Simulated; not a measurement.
**WBr4: from a guess to a relaxed structure**

Aim: relax a trial structure of WBr4 and see where it ends.

Computed with an electronic-structure code (DFT PBE, scalar-relativistic, plane waves, PAW, unless a step's input says otherwise).

1 further run of the same task is left out (set aside as unsound or not needed).

### 1 Starting point

It takes space group Cmmm (No. 65, orthorhombic). The conventional cell has a = 6.429 Å, b = 7.641 Å, c = 6.684 Å, α = 90.00°, β = 90.00°, γ = 90.00°. Around W (site symmetry mmm) lie 2 Br at 2.27 Å. Br (site symmetry mm2) is surrounded by 2 Br at 2.02 Å. Br (site symmetry 2mm) is surrounded by 3 Br at 1.89 to 2.02 Å and 1 W at 2.27 Å.

Structure file:

```cif
data_structure
_symmetry_space_group_name_H-M 'Cmmm'
_symmetry_Int_Tables_number 65
_cell_length_a 6.4295
_cell_length_b 7.6410
_cell_length_c 6.6837
_cell_angle_alpha 90.000
_cell_angle_beta 90.000
_cell_angle_gamma 90.000
_cell_volume 328.35
loop_
_atom_site_label
_atom_site_type_symbol
_atom_site_symmetry_multiplicity
_atom_site_Wyckoff_symbol
_atom_site_fract_x
_atom_site_fract_y
_atom_site_fract_z
_atom_site_occupancy
W1 W 2 d 0.00000 0.00000 0.50000 1
Br1 Br 4 l 0.50000 0.00000 0.76778 1
Br2 Br 4 h 0.35332 0.00000 0.50000 1
```

A structure generator made this guess: random cell by space group and Wyckoff sites (Cmmm, No. 65). The dimensions are guesses.

### 2 The guess as it stands, on a coarse mesh

Contents of input.yaml:

```yaml
crystal:
  lattice:
    - [3.21474396, -3.8204995, 0.0]
    - [3.21474396, 3.8204995, 0.0]
    - [0.0, 0.0, 6.68369153]
  atoms:
    - { symbol: W, position: [0.0, 0.0, 0.5] }
    - { symbol: Br, position: [0.5, 0.5, 0.76778417] }
    - { symbol: Br, position: [0.5, 0.5, 0.23221583] }
    - { symbol: Br, position: [0.35331569, 0.35331569, 0.5] }
    - { symbol: Br, position: [0.64668431, 0.64668431, 0.5] }
basis:
  ecutwfc: 420
kpoints:
  mp_grid: { grid: [4, 4, 4] }
hamiltonian:
  xc: pbe
scf:
  occupations: { method: gaussian, width: 0.1 }
  lower_state_search: "off"
output:
  forces: true
  stress: true
  eigenvalues: true
```

Launch:

```
> dft run input.yaml --threads 1 --pin off --max-ram 2560MiB --backend cpu --events-out ev --progress --plain --runs-dir out
```

The log of the run, shortened:

```text
[...]
SCF converged after 11 iterations
Free energy (F): -21489.473047 eV
[...]
E sigma→0 (E₀):  -21489.432305 eV
Entropy (-TS):   -0.081485 eV (-16.297 meV/atom)
Fermi energy:    5.660180 eV
[...]
--- Forces (eV/Å), atoms counted from 1 ---
  atom   1  W     -0.00000000     0.00000000     0.00000000
  atom   2  Br     0.00000000     0.00000000    23.71546268
  atom   3  Br     0.00000000     0.00000000   -23.71546268
  atom   4  Br   -27.78599916     0.00000000     0.00000000
  atom   5  Br    27.78599916     0.00000000     0.00000000
[...]
--- Stress (GPa, compression-positive) ---
       68.313078       0.000000       0.000000
        0.000000      -0.796931       0.000000
        0.000000       0.000000      87.244499
  P = ⅓ Tr σ = 51.5869 GPa (515.869 kbar)
--- Band table (eV; the first three rows and the last of 21) ---
  k-point 0: bands = ["-68.0843", "-32.5428", "-32.4531", "-32.4140", "-20.8104", "-14.6454", "-12.1324", "-9.8516", "-6.4466", "-4.4952", "-4.3902", "-3.4075", "-0.3909", "0.3854", "0.9322", "2.0104", "2.6479", "3.7980", "4.7723", "5.4038", "5.7487", "5.8177", "5.8597", "6.9276", [...]
[...]
```

Run time: 7.4 s. Hardware: 1 thread of Arm Neoverse V2, shared host; peak memory 0.39 GiB.

The probe gives pressure 51.6 GPa, largest force 27.79 eV/Å, gap on this mesh none (metal). A guess like this is first relaxed loosely on the coarse mesh.

### 3 A loose first relaxation

Changes to input.yaml since step 2:

```diff
@@ -24 +24,9 @@
   eigenvalues: true
+  populations: true
+magnetization:
+  spin_polarized: true
+relax:
+  adjacent_minimum: "off"
+  f_tol: 0.04
+  max_steps: 70
+  cell: { stress_tol: 0.4 }
```

Launch:

```
> dft run input.yaml --threads 1 --pin off --max-ram 2560MiB --backend cpu --events-out ev --progress --plain --runs-dir out
```

The log of the run:

```text
Warning: RAYON_NUM_THREADS=1 ignored (pool sized by the plan → 1); use --threads N
band count auto-derived: 28 (N_el = 42.0; filled up to band 21; 26 by the electrons, moments and atoms)
Engine: dft, aarch64-unknown-linux-gnu
Pseudopotentials: kind: paw
Pseudopotential: W, paw, valence charge 14, recommended cutoff 420 eV (normal), W.paw
Pseudopotential: Br, paw, valence charge 7, recommended cutoff 420 eV (normal), Br.paw
Functional definition: PBE
  parameter kappa = 0.804
  parameter beta = 0.06672455060314922
  exchange = pbe_x(kappa = kappa, mu = beta*pi^2/3)
  correlation = pbe_c(beta = beta)
Crystal: 5 atoms, lattice volume = 164.177 Å³
Basis set: ecut = 420 eV, 3217 PW (Γ), exchange–correlation on 72×72×90 points (8 copies of the dense FFT grid, shifted against one another)
Bands: 28, of which v1, the nominal top of the filled ones, is band 21 counted from 1 (20 counted from 0)
Symmetry: 8 space group operations
Space group: Cmmm (ITA 65), of the structure as read, at distance tolerance 5.5e-5 Å
k-points: 21 of 64
Non-local potential: W, projectors of the file, l = 0: 3, l = 1: 2, l = 2: 2, l = 3: 1
Non-local potential: Br, projectors of the file, l = 0: 2, l = 1: 2, l = 2: 2
PAW form: soft (Blöchl's): semilocal exchange-correlation on the pseudo side does not see the compensation charge
PAW one-centre angular grid: W, 590 points (default); XC on 64 Gauss nodes
PAW one-centre angular grid: Br, 110 points (default); XC on 64 Gauss nodes
Initial density: superposition of atomic densities (chi_scale 0.1, normalization cell, long waves kept (reshape's long-wave potential 0.03 eV rms))
Initial wavefunctions: pseudopotential atomic-orbital guess
Functional: x = pbe(κ = 0.804, μ = 0.2195149727645171), c = pbe(β = 0.06672455060314922)
SCF iter   1: F=—  HF=-21497.114904 eV  |F-HF|=—  |Δ(HF+E_count)|=         —  Δρ=5.81e-2 (↑5.81e-2 ↓5.81e-2)  dr2=7.57e1  dr2_m=0.00e0  M=0.000 μB ∫|m|=0.000 μB  β_m=0.30  ethr=3.10e-3  ⟨swp⟩=8.3  Hψ=3475  notcnv=0  defer=1
preconditioner: auto → none  [metal: Δε(μ)=0.044 eV  Ē_g=9.266 eV  σ=0.100 eV  W_gap=0.24  n_scr=28 (ndim 8)  ℏωp=16.4 eV  f_vac=0.216  D(μ)=7.78/eV (n_scr^D=70)  sad-step TF]
SCF iter   2: F=—  HF=-21490.079879 eV  |F-HF|=—  |Δ(HF+E_count)|=    7.04e0  Δρ=1.63e-2 (↑1.63e-2 ↓1.63e-2)  dr2=1.77e0  dr2_m=0.00e0  M=0.000 μB ∫|m|=0.000 μB  β_m=0.31  ethr=3.10e-3  ⟨swp⟩=3.8  Hψ=1486  notcnv=0  defer=33
SCF iter   3: F=—  HF=-21485.939091 eV  |F-HF|=—  |Δ(HF+E_count)|=    4.14e0  Δρ=4.23e-2 (↑4.20e-2 ↓4.23e-2)  dr2=2.25e-1  dr2_m=2.60e0  M=6.348 μB ∫|m|=6.355 μB  ethr=3.10e-3  ⟨swp⟩=2.9  Hψ=1018  notcnv=0  defer=17
Mixer restart at iter 3: flushing history
SCF iter   4: F=—  HF=-21489.960125 eV  |F-HF|=—  |Δ(HF+E_count)|=         —  Δρ=1.61e-2 (↑1.41e-2 ↓1.61e-2)  dr2=2.94e-1  dr2_m=2.56e-1  M=3.926 μB ∫|m|=3.947 μB  β_m=0.31  ethr=5.35e-4  ⟨swp⟩=5.1  Hψ=3641  notcnv=0  defer=66
SCF iter   5: F=—  HF=-21490.005991 eV  |F-HF|=—  |Δ(HF+E_count)|=   4.59e-2  Δρ=1.13e-2 (↑1.05e-2 ↓1.13e-2)  dr2=9.23e-2  dr2_m=1.42e-1  M=3.791 μB ∫|m|=3.809 μB  β_m=0.59  ethr=5.35e-4  ⟨swp⟩=2.4  Hψ=2034  notcnv=0  defer=59
SCF iter   6: F=—  HF=-21490.196750 eV  |F-HF|=—  |Δ(HF+E_count)|=   1.91e-1  Δρ=6.08e-3 (↑6.08e-3 ↓3.84e-3)  dr2=3.68e-1  dr2_m=1.19e-2  M=3.519 μB ∫|m|=3.546 μB  β_m=0.45  ethr=2.20e-4  ⟨swp⟩=2.6  Hψ=2308  notcnv=0  defer=60
SCF iter   7: F=—  HF=-21490.150473 eV  |F-HF|=—  |Δ(HF+E_count)|=   4.63e-2  Δρ=1.85e-3 (↑1.85e-3 ↓1.81e-3)  dr2=2.65e-2  dr2_m=2.75e-3  M=3.561 μB ∫|m|=3.575 μB  β_m=0.45  ethr=2.20e-4  ⟨swp⟩=2.7  Hψ=2329  notcnv=0  defer=57
SCF iter   8: F=—  HF=-21490.150522 eV  |F-HF|=—  |Δ(HF+E_count)|=   4.88e-5  Δρ=7.16e-4 (↑6.41e-4 ↓7.16e-4)  dr2=6.31e-4  dr2_m=5.97e-4  M=3.526 μB ∫|m|=3.546 μB  β_m=0.52  ethr=6.30e-5  ⟨swp⟩=2.0  Hψ=1573  notcnv=0  defer=57
SCF iter   9: F=—  HF=-21490.151857 eV  |F-HF|=—  |Δ(HF+E_count)|=   1.33e-3  Δρ=3.77e-4 (↑3.56e-4 ↓3.77e-4)  dr2=3.09e-4  dr2_m=1.72e-4  M=3.495 μB ∫|m|=3.521 μB  β_m=0.50  ethr=1.50e-6  ⟨swp⟩=3.2  Hψ=2323  notcnv=0  defer=57
SCF iter  10: F=—  HF=-21490.152199 eV  |F-HF|=—  |Δ(HF+E_count)|=   3.42e-4  Δρ=2.01e-4 (↑2.01e-4 ↓1.84e-4)  dr2=2.67e-5  dr2_m=5.23e-5  M=3.480 μB ∫|m|=3.511 μB  β_m=0.59  ethr=7.35e-7  ⟨swp⟩=2.3  Hψ=1850  notcnv=0  defer=57
SCF iter  11: F=—  HF=-21490.152353 eV  |F-HF|=—  |Δ(HF+E_count)|=   1.54e-4  Δρ=7.66e-5 (↑7.29e-5 ↓7.66e-5)  dr2=2.84e-6  dr2_m=7.59e-6  M=3.464 μB ∫|m|=3.506 μB  β_m=0.68  ethr=6.35e-8  ⟨swp⟩=3.1  Hψ=2625  notcnv=0  defer=56
SCF iter  12: F=—  HF=-21490.152374 eV  |F-HF|=—  |Δ(HF+E_count)|=   2.12e-5  Δρ=2.95e-5 (↑2.95e-5 ↓2.86e-5)  dr2=8.90e-7  dr2_m=1.10e-6  M=3.460 μB ∫|m|=3.506 μB  β_m=0.77  ethr=6.77e-9  ⟨swp⟩=3.2  Hψ=2649  notcnv=0  defer=56
SCF iter  13: F=—  HF=-21490.152377 eV  |F-HF|=—  |Δ(HF+E_count)|=   2.95e-6  Δρ=8.57e-6 (↑8.57e-6 ↓6.45e-6)  dr2=1.27e-7  dr2_m=6.56e-8  M=3.459 μB ∫|m|=3.507 μB  β_m=0.75  ethr=2.12e-9  ⟨swp⟩=3.1  Hψ=2277  notcnv=0  defer=56
iter 14 did not close the SCF: its close was put off for a magnetic moment that had not settled (scf_convergence_deferred on its scf_iter line)
SCF iter  14: F=-21490.152377 eV  HF=-21490.152377 eV  |F-HF|=9.42e-9  |Δ(HF+E_count)|=   1.63e-7  Δρ=2.27e-6 (↑2.22e-6 ↓2.27e-6)  dr2=4.70e-9  dr2_m=6.45e-9  M=3.459 μB ∫|m|=3.507 μB  β_m=0.78  ethr=2.38e-10  ⟨swp⟩=12.8  Hψ=6868  notcnv=0
iter 15 did not close the SCF: its close was put off until two iterations running show no level that it waits for move by more than its bar (scf_convergence_deferred on its scf_iter line)
SCF iter  15: F=-21490.152377 eV  HF=-21490.152377 eV  |F-HF|=6.55e-11  |Δ(HF+E_count)|=   1.59e-8  Δρ=4.99e-7 (↑4.24e-7 ↓4.99e-7)  dr2=8.84e-10  dr2_m=2.44e-10  M=3.458 μB ∫|m|=3.507 μB  β_m=0.79  ethr=1.12e-11  ⟨swp⟩=2.5  Hψ=3882  notcnv=0
SCF iter  16: F=-21490.152377 eV  HF=-21490.152377 eV  |F-HF|=4.00e-10  |Δ(HF+E_count)|=  7.28e-10  Δρ=3.07e-7 (↑3.07e-7 ↓1.66e-7)  dr2=5.30e-10  dr2_m=4.90e-11  M=3.458 μB ∫|m|=3.507 μB  ethr=2.11e-12  ⟨swp⟩=1.9  Hψ=3198  notcnv=0
SCF 1 converged in 16 iterations: F = -21490.152377 eV  dr2 = 5.30e-10
relax step   1: F+E_penalty+E_count = -21490.15237703 eV  Δ(F+E_penalty+E_count) = +0.000e0 eV  max|allowed force component| = 2.792e1 eV/Å  Δτ_max = 0.0000 Å  P = +53.524 GPa  Ω = 164.177 Å³  (16 SCF iters, dr2 threshold 1.00e-7 eV, accepted)
[... from here on, the SCF cycles and remarks between the steps are left out ...]
relax step   2: F+E_penalty+E_count = -21503.55767525 eV  Δ(F+E_penalty+E_count) = -1.341e1 eV  max|allowed force component| = 8.912e0 eV/Å  Δτ_max = 0.1904 Å  P = +30.394 GPa  Ω = 171.916 Å³  energy of the carried Pulay correction = -1.080e-3 eV  (20 SCF iters, dr2 threshold 5.00e-7 eV, accepted)
relax step   3: F+E_penalty+E_count = -21508.20917323 eV  Δ(F+E_penalty+E_count) = -4.651e0 eV  max|allowed force component| = 5.593e0 eV/Å  Δτ_max = 0.0825 Å  P = +18.233 GPa  Ω = 184.170 Å³  energy of the carried Pulay correction = -2.693e-3 eV  (13 SCF iters, dr2 threshold 5.00e-7 eV, accepted)
relax step   4: F+E_penalty+E_count = -21511.25375961 eV  Δ(F+E_penalty+E_count) = -3.045e0 eV  max|allowed force component| = 3.235e0 eV/Å  Δτ_max = 0.0604 Å  P = +10.187 GPa  Ω = 193.492 Å³  energy of the carried Pulay correction = -3.846e-3 eV  (10 SCF iters, dr2 threshold 5.00e-7 eV, accepted)
relax step   5: F+E_penalty+E_count = -21512.90715127 eV  Δ(F+E_penalty+E_count) = -1.653e0 eV  max|allowed force component| = 1.711e0 eV/Å  Δτ_max = 0.0871 Å  P = +4.924 GPa  Ω = 207.078 Å³  energy of the carried Pulay correction = -5.425e-3 eV  (9 SCF iters, dr2 threshold 5.00e-7 eV, accepted)
relax step   6: F+E_penalty+E_count = -21513.68669015 eV  Δ(F+E_penalty+E_count) = -7.795e-1 eV  max|allowed force component| = 5.835e-1 eV/Å  Δτ_max = 0.0948 Å  P = +1.956 GPa  Ω = 220.953 Å³  energy of the carried Pulay correction = -6.924e-3 eV  (9 SCF iters, dr2 threshold 5.00e-7 eV, accepted)
relax step   7: F+E_penalty+E_count = -21513.86446384 eV  Δ(F+E_penalty+E_count) = -1.778e-1 eV  max|allowed force component| = 3.749e-1 eV/Å  Δτ_max = 0.0539 Å  P = -0.338 GPa  Ω = 236.780 Å³  energy of the carried Pulay correction = -8.510e-3 eV  (9 SCF iters, dr2 threshold 5.00e-7 eV, accepted)
relax step   8: F+E_penalty+E_count = -21513.87162145 eV  Δ(F+E_penalty+E_count) = -7.158e-3 eV  max|allowed force component| = 1.927e-1 eV/Å  Δτ_max = 0.0340 Å  P = +0.209 GPa  Ω = 235.633 Å³  energy of the carried Pulay correction = -8.399e-3 eV  (9 SCF iters, dr2 threshold 5.00e-7 eV, accepted)
relax step   9: F+E_penalty+E_count = -21513.87715730 eV  Δ(F+E_penalty+E_count) = -5.536e-3 eV  max|allowed force component| = 1.424e-1 eV/Å  Δτ_max = 0.0256 Å  P = +0.108 GPa  Ω = 238.049 Å³  energy of the carried Pulay correction = -8.632e-3 eV  (7 SCF iters, dr2 threshold 5.00e-7 eV, accepted)
relax step  10: F+E_penalty+E_count = -21513.87963114 eV  Δ(F+E_penalty+E_count) = -2.474e-3 eV  max|allowed force component| = 2.874e-2 eV/Å  Δτ_max = 0.0100 Å  P = +0.079 GPa  Ω = 240.318 Å³  energy of the carried Pulay correction = -8.848e-3 eV  (5 SCF iters, dr2 threshold 5.00e-7 eV, accepted)
relax step  11: F+E_penalty+E_count = -21514.05361736 eV  Δ(F+E_penalty+E_count) = -1.740e-1 eV  max|allowed force component| = 2.490e-2 eV/Å  Δτ_max = 0.0000 Å  P = +1.063 GPa  Ω = 240.318 Å³  stress off target by 1.81e0 GPa  SCF on the basis re-selected at this cell (its energy is not comparable with the rows above)  (6 SCF iters)
relax step  12: F+E_penalty+E_count = -21514.11015565 eV  Δ(F+E_penalty+E_count) = -5.654e-2 eV  max|allowed force component| = 8.155e-2 eV/Å  Δτ_max = 0.0174 Å  P = +0.521 GPa  Ω = 249.904 Å³  energy of the carried Pulay correction = -6.430e-4 eV  (8 SCF iters, dr2 threshold 5.00e-7 eV, accepted)
relax step  13: F+E_penalty+E_count = -21514.14779442 eV  Δ(F+E_penalty+E_count) = -3.764e-2 eV  max|allowed force component| = 8.500e-2 eV/Å  Δτ_max = 0.0265 Å  P = +0.155 GPa  Ω = 266.868 Å³  energy of the carried Pulay correction = -1.814e-3 eV  (9 SCF iters, dr2 threshold 5.00e-7 eV, accepted)
relax step  14: F+E_penalty+E_count = -21514.15694706 eV  Δ(F+E_penalty+E_count) = -9.153e-3 eV  max|allowed force component| = 2.864e-2 eV/Å  Δτ_max = 0.0138 Å  P = +0.060 GPa  Ω = 278.943 Å³  energy of the carried Pulay correction = -2.677e-3 eV  (9 SCF iters, dr2 threshold 4.52e-7 eV, accepted)
relax step  15: F+E_penalty+E_count = -21514.15872039 eV  Δ(F+E_penalty+E_count) = -1.773e-3 eV  max|allowed force component| = 9.150e-3 eV/Å  Δτ_max = 0.0101 Å  P = +0.027 GPa  Ω = 287.624 Å³  energy of the carried Pulay correction = -3.318e-3 eV  (9 SCF iters, accepted)
relax step  16: F+E_penalty+E_count = -21514.16126137 eV  Δ(F+E_penalty+E_count) = -2.541e-3 eV  max|allowed force component| = 8.561e-3 eV/Å  Δτ_max = 0.0000 Å  P = +0.028 GPa  Ω = 287.624 Å³  stress off target by 5.21e-2 GPa  SCF on the basis re-selected at this cell (its energy is not comparable with the rows above)  (6 SCF iters)
basis re-selected at this cell: Δ(F+E_penalty+E_count) = -2.541e-3 eV, ΔP = +0.000 GPa vs the last step (what re-selecting the basis moved, of the pressure what is left beyond the Pulay correction that the steps carried, after the strain that the cell walked since its last selection, with what the two solves' SCF thresholds leave and, on support functions, any second-order correction that the steps lacked; it is no measure of the basis error at this ecutwfc). This SCF's stress stands 5.21e-2 GPa from its target on what of the cell is left free (relax.cell.stress_tol is 4.00e-1 GPa) and its largest allowed force component is 8.56e-3 eV/Å (relax.f_tol is 4.00e-2 eV/Å): within both
SCF converged after 6 iterations
Magnetization: 4.0000 μB (23.0000 up, 19.0000 down)
Absolute magnetization: 4.1489 μB (∫|ρ↑−ρ↓|, with the PAW one-centre terms)
Spin contamination: 0.0432 ħ² per cell (⟨S²⟩ above its minimum at these occupations)
Per-site moments (μB) at R_I (Å): [(2.140368490080399, 0.9956016702151826), (0.027446638430734843, 0.9709445176327757), (0.027446638430734832, 0.9709445176327757), (-0.02462099510144562, 0.9956016702151826), (-0.02462099510144551, 0.9956016702151834)]
Free energy (F): -21514.161261 eV
Harris-Foulkes:  -21514.161261 eV  (|F-HF|=1.89e-8)
Internal energy: -21514.134309 eV  (E = F + TS)
E sigma→0 (E₀):  -21514.147785 eV
Entropy (-TS):   -0.026952 eV (-5.390 meV/atom)
Fermi energy:    0.264039 eV
--- Per-component energies (eV) ---
  E_band       = -566.874824
  E_kinetic    = 974.363358
  E_local      = -3699.710307  (includes V_loc(G=0)·N_el)
  E_nonlocal   = 286.299779
  E_hartree    = 1343.427672
  E_xc         = -1315.563859
  E_vxc        = -640.739558  (∫ρ·V_xc dr)
  E_paw        = -17551.274094  (= ΣΔE_a)
  E_vpaw       = -173.943509  (= ΣTr[D̂ρ^β])
  E_aug_tail   = -0.000065  (compensation charges beyond the density's cutoff)
  E_ewald      = -1551.676792
  E_smearing   = -0.026952  (= −TS)
  E_closure    = -0.000000  (closes the sum)
  Σ components = -21514.161261   (vs F -21514.161261, Δ=0.00e0)
--- Forces (eV/Å), atoms counted from 1 ---
  atom   1  W      0.00000000    -0.00000000     0.00000000
  atom   2  Br     0.00000000     0.00000000    -0.00856119
  atom   3  Br     0.00000000    -0.00000000     0.00856119
  atom   4  Br     0.00063166    -0.00000000    -0.00000000
  atom   5  Br    -0.00063166     0.00000000     0.00000000
  max |Σ_I F_I| component: 2.47e-32 eV/Å
--- Stress (GPa, compression-positive) ---
        0.052140       0.000000      -0.000000
        0.000000       0.020728       0.000000
       -0.000000       0.000000       0.010117
  P = ⅓ Tr σ = 0.0277 GPa (0.277 kbar)
--- Band table (eV; the first three rows and the last of 42) ---
  k-point 0 ↑: bands = ["-74.5815", "-39.1708", "-39.0306", "-38.9803", "-16.0437", "-15.3422", "-14.7810", "-13.5488", "-5.6139", "-4.8306", "-3.9740", "-3.3797", "-3.0859", "-3.0481", "-3.0238", "-2.7764", "-2.1428", "-1.3911", "-1.2310", "-1.1480", "-0.7756", "-0.7085", "0.4156", "0.4792", "1.0028", "3.2110", "3.6006", "4.0426"]
[... 3 lines left out ...]
--- Relaxed structure (14 steps of the walk, 14 accepted, 2 SCFs on fresh bases) ---
  F+E_penalty+E_count = -21514.16126137 eV   max|allowed force component| = 8.561e-3 eV/Å   (the final SCF, on the basis selected at the relaxed cell)
  cell:  # Å, volume = 287.6242 Å³
    - [4.207036775968518, -3.909698150671661, 0.0]
    - [4.207036775968518, 3.909698150671661, 0.0]
    - [0.0, 0.0, 8.743309117887542]
  atoms:
    - { symbol: W, position: [3.511887065089564e-34, 1.8799480904184733e-34, 0.5000000000000001] }
    - { symbol: Br, position: [0.5, 0.5, 0.8653939338359076] }
    - { symbol: Br, position: [0.5, 0.5, 0.13460606616409293] }
    - { symbol: Br, position: [0.286850333751435, 0.286850333751435, 0.5000000000000001] }
    - { symbol: Br, position: [0.7131496662485648, 0.7131496662485648, 0.5000000000000001] }
--- Löwdin populations: 5 sites ---
  site symbol       q [e]    m [muB]
     0      W     13.3499     3.9354
     1     Br      7.0319     0.0475
     2     Br      7.0319     0.0475
     3     Br      7.2062    -0.0371
     4     Br      7.2062    -0.0371
  spilling = 0.004141 (of n_electrons = 42.000000)
```

Run time: 4.9 min. Hardware: 1 thread of Arm Neoverse V2, shared host; peak memory 0.63 GiB.

The steps of the relaxation:

| step | E - E(step 1) (eV/cell) | largest force component (eV/Å) | pressure (GPa) | volume (Å³) |
| --- | --- | --- | --- | --- |
| 1 | 0.0000 | 27.9159 | 53.52 | 164.18 |
| 2 | -13.4053 | 8.9115 | 30.39 | 171.92 |
| 3 | -18.0568 | 5.5925 | 18.23 | 184.17 |
| 4 | -21.1014 | 3.2353 | 10.19 | 193.49 |
| 5 | -22.7548 | 1.7106 | 4.92 | 207.08 |
| 6 | -23.5343 | 0.5835 | 1.96 | 220.95 |
| 7 | -23.7121 | 0.3749 | -0.34 | 236.78 |
| 8 | -23.7192 | 0.1927 | 0.21 | 235.63 |
| 9 | -23.7248 | 0.1424 | 0.11 | 238.05 |
| 10 | -23.7273 | 0.0287 | 0.08 | 240.32 |
| 11 | -23.9012 | 0.0249 | 1.06 | 240.32 |
| 12 | -23.9578 | 0.0815 | 0.52 | 249.90 |
| 13 | -23.9954 | 0.0850 | 0.16 | 266.87 |
| 14 | -24.0046 | 0.0286 | 0.06 | 278.94 |
| 15 | -24.0063 | 0.0092 | 0.03 | 287.62 |
| 16 | -24.0089 | 0.0086 | 0.03 | 287.62 |

Step 1 is the start. Steps 11, 16 each repeat the geometry before them on a plane-wave basis chosen anew, so the energy can jump there without any move.

Lengths and angles in the start's conventional setting:

|  | before | after | change |
| --- | --- | --- | --- |
| a (Å) | 6.429 | 8.414 | +30.9 % |
| b (Å) | 7.641 | 7.819 | +2.3 % |
| c (Å) | 6.684 | 8.743 | +30.8 % |
| volume (Å³/atom) | 32.84 | 57.52 | +75.2 % |
| shortest distance (Å) | 1.886 | 2.354 | +24.8 % |
| space group (0.01 Å) | Cmmm | Cmmm | same |

The end holds layers, chains or molecules that no bond joins, and this functional has no dispersion term, so the space between them comes out too large.

The run keeps the 8 symmetry operations of the start, so it could not have lowered the symmetry.

By site:

| atom | moment in the atom's sphere (μB) | Löwdin electrons |
| --- | --- | --- |
| W1 | 2.14 | 13.35 |
| Br2 | 0.03 | 7.03 |
| Br3 | 0.03 | 7.03 |
| Br4 | -0.02 | 7.21 |
| Br5 | -0.02 | 7.21 |

The Löwdin counts miss 0.17 of the 42 electrons, which the atomic orbitals do not span, so they are no charges.

[end of part 1 of 2]
